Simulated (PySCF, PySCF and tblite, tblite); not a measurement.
# C5H6N2O: telling isomers apart by computed NMR, part 3 of 3

PySCF and tblite. Atoms count from 0. The steps go on from the part before.

## 14. Shieldings, isomer B, conformer 2: KT3/pcSseg-1 in chloroform

What the job is given:

```
{"job": {"xc": "KT3", "basis": "pcSseg-1", "solvent": "chloroform", "kind": "nmr", "pop": false}, "charge": 0, "multiplicity": 1}
C      2.344254     0.117608     0.300151
O      1.238637    -0.758000     0.162291
C     -0.007460    -0.264718    -0.001530
C     -1.059894    -1.160048    -0.129529
C     -2.322622    -0.615716    -0.295505
N     -2.567117     0.685446    -0.337023
N     -1.566423     1.533756    -0.215636
C     -0.331020     1.095333    -0.053820
H      3.223175    -0.518179     0.418733
H      2.238036     0.757121     1.184037
H      2.468811     0.745268    -0.589812
H     -0.891735    -2.228813    -0.099648
H     -3.191842    -1.256867    -0.401681
H      0.424520     1.867337     0.036804
```

Log:

```text
coarse grid: 12360 points
cycle   1  E = -384.4777905816  dE =  1.242e+00  |g| = 6.114e-01  |ddm| = 3.667e+00
cycle   2  E = -384.3179682378  dE =  1.598e-01  |g| = 1.088e+00  |ddm| = 1.693e+00
cycle   3  E = -384.5417735050  dE = -2.238e-01  |g| = 2.145e-01  |ddm| = 1.147e+00
cycle   4  E = -384.5512709412  dE = -9.497e-03  |g| = 7.027e-02  |ddm| = 2.717e-01
cycle   5  E = -384.5521421449  dE = -8.712e-04  |g| = 3.541e-02  |ddm| = 8.292e-02
cycle   6  E = -384.5524380332  dE = -2.959e-04  |g| = 1.270e-02  |ddm| = 4.429e-02
cycle   7  E = -384.5524751862  dE = -3.715e-05  |g| = 3.790e-03  |ddm| = 1.426e-02
cycle   8  E = -384.5524786112  dE = -3.425e-06  |g| = 7.375e-04  |ddm| = 4.036e-03
final grid: 121464 points
cycle   9  E = -384.5658919733  dE = -2.622e-04  |g| = 1.663e-02  |ddm| = 9.680e-02
cycle  10  E = -384.5657325943  dE =  1.594e-04  |g| = 3.337e-02  |ddm| = 3.684e-02
cycle  11  E = -384.5659362350  dE = -2.036e-04  |g| = 3.683e-03  |ddm| = 2.781e-02
cycle  12  E = -384.5659393497  dE = -3.115e-06  |g| = 1.403e-03  |ddm| = 5.397e-03
cycle  13  E = -384.5659397859  dE = -4.363e-07  |g| = 4.784e-04  |ddm| = 1.544e-03
cycle  14  E = -384.5659398435  dE = -5.756e-08  |g| = 8.410e-05  |ddm| = 5.039e-04
cycle  15  E = -384.5659398448  dE = -1.341e-09  |g| = 3.946e-05  |ddm| = 1.106e-04
cycle  16  E = -384.5659398452  dE = -3.464e-10  |g| = 1.256e-05  |ddm| = 3.840e-05
converged SCF energy = -384.5659398452

GIAO shielding tensors (ppm)
atom      isotropic    diamagn.    paramagn.     s11        s22        s33       span
  0 C      128.051     245.620    -117.569     98.503    107.668    177.981     79.477
  1 O      211.408     398.300    -186.892    128.724    232.299    273.202    144.478
  2 C       32.797     256.210    -223.413    -36.805     11.694    123.503    160.308
  3 C       76.794     253.227    -176.433     -8.308     70.036    168.654    176.962
  4 C       41.620     249.180    -207.560    -67.645     53.291    139.216    206.861
  5 N     -119.853     324.678    -444.530   -435.330   -162.668    238.440    673.770
  6 N     -147.660     323.781    -471.440   -484.336   -183.090    224.447    708.782
  7 C       53.558     253.856    -200.297    -48.525     59.946    149.254    197.779
  8 H       27.264      27.831      -0.567     23.363     25.922     32.507      9.144
  9 H       27.566      29.549      -1.983     24.408     25.197     33.092      8.685
 10 H       27.559      29.537      -1.978     24.396     25.195     33.086      8.690
 11 H       24.739      32.036      -7.297     21.441     23.872     28.905      7.464
 12 H       22.753      28.230      -5.477     19.862     21.045     27.352      7.490
 13 H       22.839      32.382      -9.544     19.740     19.860     28.916      9.177
```

It took 15 s on 1 thread of Arm Neoverse V1, shared host.

This run: HOMO -5.59 eV, LUMO -2.11 eV; dipole 5.47 D.

## 15. Single-point energy, isomer B, conformer 2: B3LYP/6-31+G* in chloroform

Changed since step 14:

```diff
@@ -1,2 +1,2 @@
-{"job": {"xc": "KT3", "basis": "pcSseg-1", "solvent": "chloroform", "kind": "nmr", "pop": false}, "charge": 0, "multiplicity": 1}
+{"job": {"xc": "B3LYP", "basis": "6-31+G*", "solvent": "chloroform", "kind": "sp"}, "charge": 0, "multiplicity": 1}
 C      2.344254     0.117608     0.300151
```

Log:

```text
coarse grid: 12360 points
cycle   1  E = -378.8433520488  dE =  1.408e+00  |g| = 5.106e-01  |ddm| = 5.564e+00
cycle   2  E = -378.7885291551  dE =  5.482e-02  |g| = 7.545e-01  |ddm| = 4.440e+00
cycle   3  E = -378.8940964466  dE = -1.056e-01  |g| = 1.138e-01  |ddm| = 1.983e+00
cycle   4  E = -378.8965439774  dE = -2.448e-03  |g| = 3.689e-02  |ddm| = 3.944e-01
cycle   5  E = -378.8968491399  dE = -3.052e-04  |g| = 1.017e-02  |ddm| = 8.003e-02
cycle   6  E = -378.8968677553  dE = -1.862e-05  |g| = 5.305e-03  |ddm| = 2.428e-02
cycle   7  E = -378.8968747568  dE = -7.002e-06  |g| = 1.356e-03  |ddm| = 1.762e-02
final grid: 121464 points
cycle   8  E = -378.8316272968  dE = -2.753e-05  |g| = 5.632e-03  |ddm| = 1.344e-01
cycle   9  E = -378.8316235396  dE =  3.757e-06  |g| = 7.161e-03  |ddm| = 2.493e-02
cycle  10  E = -378.8316349609  dE = -1.142e-05  |g| = 1.381e-03  |ddm| = 1.431e-02
cycle  11  E = -378.8316353579  dE = -3.970e-07  |g| = 1.757e-04  |ddm| = 4.305e-03
cycle  12  E = -378.8316353628  dE = -4.890e-09  |g| = 1.027e-04  |ddm| = 3.940e-04
cycle  13  E = -378.8316353650  dE = -2.278e-09  |g| = 3.278e-05  |ddm| = 3.057e-04
cycle  14  E = -378.8316353653  dE = -2.365e-10  |g| = 1.057e-05  |ddm| = 1.166e-04
converged SCF energy = -378.8316353653
```

Wall time 9.8 s (1 thread of Arm Neoverse V1, shared host).

Key values: HOMO -6.77 eV, LUMO -1.49 eV; dipole 5.78 D.

## 16. Averages, isomer B: properties at KT3/pcSseg-1 in chloroform

What the job is given:

```
{"job": {"study": "conf", "smiles": "COc1ccnnc1", "search": {"seed": 2702, "n_embed": 60, "ff_keep": 14, "window": 2.5, "nmax": 6, "temps": [250, 298.15, 350], "t_ref": 298.15, "order": 0.001}, "level": {"nmr": {"xc": "KT3", "basis": "pcSseg-1", "solvent": "chloroform"}, "sp": {"xc": "B3LYP", "basis": "6-31+G*", "solvent": "chloroform"}, "alter": {"geometry": "GFN1-xTB"}, "change": "KT3/pcSseg-1; solvent chloroform; energies B3LYP/6-31+G*; GFN1-xTB geometries"}, "kind": "conf"}, "charge": 0, "multiplicity": 1}
C      2.247442     0.457183    -0.052379
O      1.368175    -0.634757    -0.261171
C      0.037565    -0.463055    -0.120370
C     -0.601064     0.716183     0.220964
C     -1.988433     0.657440     0.308764
N     -2.704049    -0.429617     0.090172
N     -2.088456    -1.555155    -0.236266
C     -0.778663    -1.583575    -0.339858
H      3.255611     0.075412    -0.220433
H      2.169476     0.838416     0.972334
H      2.044384     1.270212    -0.758929
H     -0.073220     1.640998     0.412710
H     -2.556578     1.544192     0.572214
H     -0.332866    -2.534350    -0.609919
```

Log:

```text
conformer  sym    E(xTB)   E(DFT)   G(298.15 K)  weight  dipole/D
    1     Cs      0.000    0.000    0.000   0.7432    7.378
    2     Cs      0.048    0.622    0.630   0.2567    5.778

mean shielding (ppm) by class
class atoms           250 K   298.15 K      350 K
  0 C  0            128.627    128.599    128.575
  1 O  1            206.285    206.533    206.741
  2 C  2             31.992     32.031     32.063
  3 C  3             81.833      81.59     81.384
  4 C  4             40.833     40.871     40.903
  5 N  5           -115.256   -115.478   -115.665
  6 N  6           -141.799   -142.082    -142.32
  7 C  7             48.855     49.082     49.274
  8 H  8,9,10        27.534      27.53     27.527
  9 H  11            24.882     24.875      24.87
 10 H  12             22.76      22.76      22.76
 11 H  13            22.825     22.826     22.826
```

Run time: 49 s. Hardware: 1 thread of Arm Neoverse V1, shared host. This counts the runs that the step sums up.

Against the first level, at 298 K (shieldings, ppm; largest changes first):

```csv
atoms,wB97X-D/pcSseg-1 in dimethylsulfoxide,KT3/pcSseg-1 in chloroform,change
N6,-168.6,-142.1,+26.5
O1,228.9,206.5,-22.4
N5,-136.6,-115.5,+21.1
C2,18.4,32.0,+13.6
C4,28.0,40.9,+12.9
C7,37.2,49.1,+11.9
C3,70.1,81.6,+11.5
C0,129.9,128.6,-1.3
H11,24.38,24.88,+0.49
H12,22.40,22.76,+0.36
```

Weights: from B3LYP/def2-SVP in dimethylsulfoxide energies 1: 79 %, 2: 21 %; from B3LYP/6-31+G* in chloroform energies 1: 74 %, 2: 26 % (with a dispersion term where the level has one and the same thermal terms, so they don't follow from the SCF energies alone). Times: 61 s and 49 s.

## 17. Assigning the signals

What the job is given:

```
{"job": {"study": "set", "relation": "regioisomers", "members": [{"smiles": "[CH3:1][O:2][c:3]1[cH:4][cH:5][cH:6][n:7][n:8]1"}, {"smiles": "[CH3:1][O:2][c:3]1[cH:4][cH:5][n:6][n:7][cH:8]1"}], "charge": 0, "search": {"seed": 2702, "n_embed": 60, "ff_keep": 14, "window": 2.5, "nmax": 6, "temps": [250, 298.15, 350], "t_ref": 298.15, "order": 0.001}, "level": {"nmr": {"xc": "wB97X-D", "basis": "pcSseg-1", "solvent": "dimethylsulfoxide"}, "sp": {"xc": "B3LYP", "basis": "def2-SVP", "solvent": "dimethylsulfoxide"}}, "dp4": {"C": [2.5, 10], "H": [0.15, 10]}, "second_levels": [{"nmr": {"xc": "KT3", "basis": "pcSseg-1", "solvent": "chloroform"}, "wide": true, "sp": {"xc": "B3LYP", "basis": "6-31+G*", "solvent": "chloroform"}, "alter": {"geometry": "GFN1-xTB"}, "change": "KT3/pcSseg-1; solvent chloroform; energies B3LYP/6-31+G*; GFN1-xTB geometries"}], "kind": "set"}, "charge": 0, "multiplicity": 1}
C      2.554414     0.137131    -0.178625
O      1.493807    -0.757612     0.109577
C      0.259014    -0.249052     0.046656
C     -0.828522    -1.101089     0.327572
C     -2.079536    -0.543643     0.254148
C     -2.157012     0.812556    -0.090031
N     -1.096025     1.542919    -0.338849
N      0.097809     1.024573    -0.273512
H      2.459744     0.530672    -1.192434
H      3.468362    -0.443816    -0.077237
H      2.551210     0.974181     0.522110
H     -0.649597    -2.132941     0.584100
H     -2.970397    -1.120347     0.451878
H     -3.103951     1.325994    -0.167518
```

Log:

```text
isomer  G rel   conformers  SMILES
A     0.000      1   COc1cccnn1
B     3.753      2   COc1ccnnc1

signals of isomer B at the second level: probabilities [0.0, 1.0]
```

The 2 candidates (regioisomers), with energies and dipoles from their ensembles above, at 298 K; shieldings at wB97X-D/pcSseg-1 in dimethylsulfoxide:

```csv
isomer,SMILES,conformers,ΔE,ΔG,μ rms (D)
A,COc1cccnn1,1,0.00,0.00,3.50
B,COc1ccnnc1,2,3.74,3.75,6.93
```

Energies in kcal/mol.

The signals of isomer B, computed at a second level (KT3/pcSseg-1 in chloroform on GFN1-xTB geometries), stand in for a spectrum. The test takes 5 C values, 6 H values (hydrogens on carbon alone). Each candidate's shieldings are matched to them as sorted lists by a straight-line fit, or by a shift alone where signals are few or close (slope 1; a small slope inflates the errors), and the errors are weighed by Student-t tails (C: width 2.5 ppm, H: width 0.15 ppm).

```csv
candidate,C slope,C mean error,C largest,H slope,H mean error,H largest,P(C),P(H),P(all)
A,1.10,6.6,10.5,0.91,0.37,0.81,0.0,0.0,0.0
B,1.15,1.4,3.4,1.09,0.08,0.25,100.0,100.0,100.0
```

Errors in ppm, probabilities in per cent.

## 18. Results

What follows sums up all 3 parts.

| quantity | value |
| --- | --- |
| conformers, isomer A | 1; the first in weight is no. 1 (Cs), 100 % at 298 K |
| root-mean-square dipole, isomer A | 3.50 D |
| averaged ¹³C shifts, isomer A (wB97X-D/pcSseg-1 in dimethylsulfoxide) | 175.5, 155.2, 139.5, 125.9, 58.7 ppm |
| averaged ¹H shifts, isomer A (wB97X-D/pcSseg-1 in dimethylsulfoxide) | 9.24, 8.06, 7.57, 4.43 ppm |
| conformers, isomer B | 2; the first in weight is no. 1 (Cs), 79 % at 298 K |
| root-mean-square dipole, isomer B | 6.93 D |
| averaged ¹³C shifts, isomer B (wB97X-D/pcSseg-1 in dimethylsulfoxide) | 169.6, 160.0, 150.8, 117.9, 58.1 ppm |
| averaged ¹H shifts, isomer B (wB97X-D/pcSseg-1 in dimethylsulfoxide) | 9.41, 9.28, 7.42, 4.23 ppm |
| lowest in free energy | isomer A |
| signals of B (KT3/pcSseg-1 in chloroform on GFN1-xTB geometries) | best fit B, 100 % |

The search found one conformer for isomer A in the window, so the averages are its own values. Conformer 1 leads for isomer B with 79 % at 298 K, and its share goes from 83 % at 250 K to 76 % at 350 K. Among conformers of isomer B over 5 %, C3 differs by 8.1 ppm, while the average moves by 0.6 ppm from 250 to 350 K. Between wB97X-D/pcSseg-1 in dimethylsulfoxide and KT3/pcSseg-1 in chloroform, N6 of isomer B changes most, by 26.5 ppm of raw shielding (the geometries differ too); the energies behind both averages, dispersion terms included where typed, rank the same conformer first. The test names the right isomer, B, with 100 %. The stand-in spectrum is computed, so it shares conformers and some errors with the candidates; a measured one would test harder.
